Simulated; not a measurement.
# H4C4O: the cost of one run

Program: an electronic-structure code. Level of theory: DFT PBE, scalar-relativistic, plane waves, PAW. These are calculated values, not measurements.

### 1 Starting point

Bond lengths: C1–C2 1.398 Å, C2–C3 1.403 Å, C3–O4 1.286 Å, C1–C5 1.369 Å, O4–C5 1.295 Å, C1–H6 1.080 Å, C2–H7 1.069 Å, C3–H8 1.075 Å, C5–H9 1.093 Å. Angles: C1–C2–C3 103.7°, C1–C2–H7 128.0°, C3–C2–H7 128.3°, C2–C1–C5 106.5°, C2–C1–H6 124.5°, C5–C1–H6 129.1°, C2–C3–O4 109.9°, C2–C3–H8 124.0°, O4–C3–H8 126.1°, C3–O4–C5 110.3°, C1–C5–O4 109.5°, C1–C5–H9 125.4°, O4–C5–H9 125.0°.

Coordinates:

```xyz
9

C     7.7084    8.0834    7.4337
C     6.4080    7.5746    7.3666
C     6.5726    6.2066    7.6292
O     7.8203    5.9388    7.7879
C     8.5261    7.0221    7.7140
H     7.9660    9.1220    7.2907
H     5.5000    8.1109    7.1923
H     5.7627    5.5000    7.6644
H     9.6138    7.0685    7.8077
```

### 2 Relaxing the molecule

The input, input.yaml:

```yaml
crystal:
  lattice:
    - [15.1137645268, 0.0, 0.0]
    - [0.0, 14.621964414, 0.0]
    - [0.0, 0.0, 15.0]
  atoms:
    - { symbol: C, position: [0.5100231898, 0.55282406, 0.4955823988] }
    - { symbol: C, position: [0.4239813231, 0.5180267851, 0.4911041626] }
    - { symbol: C, position: [0.4348721635, 0.4244692913, 0.508616023] }
    - { symbol: O, position: [0.5174257365, 0.4061546708, 0.519191256] }
    - { symbol: C, position: [0.5641296077, 0.4802401169, 0.5142687873] }
    - { symbol: H, position: [0.5270682775, 0.6238535504, 0.4860475533] }
    - { symbol: H, position: [0.3639066885, 0.5547086275, 0.4794864731] }
    - { symbol: H, position: [0.3812913182, 0.3761464496, 0.5109572169] }
    - { symbol: H, position: [0.6360933115, 0.4834161319, 0.5205135269] }
  symmetry: { detect: false }
basis:
  ecutwfc: 420
kpoints:
  mp_grid: { grid: [1, 1, 1] }
hamiltonian:
  xc: pbe
scf:
  occupations: { method: gaussian, width: 0.005 }
output:
  forces: true
  eigenvalues: true
relax:
  adjacent_minimum: "off"
  f_tol: 0.01
  max_steps: 120
```

Command:

```sh
$ dft run input.yaml --threads 4 --pin off --max-ram 11264MiB --backend cpu --events-out ev --progress --plain --runs-dir out
```

**Question.** How long does this run take on 4 threads of AMD EPYC 9R45 (Zen 5), shared host, and how much memory does it need?

About 15 s, with a peak of 1.6 GiB.
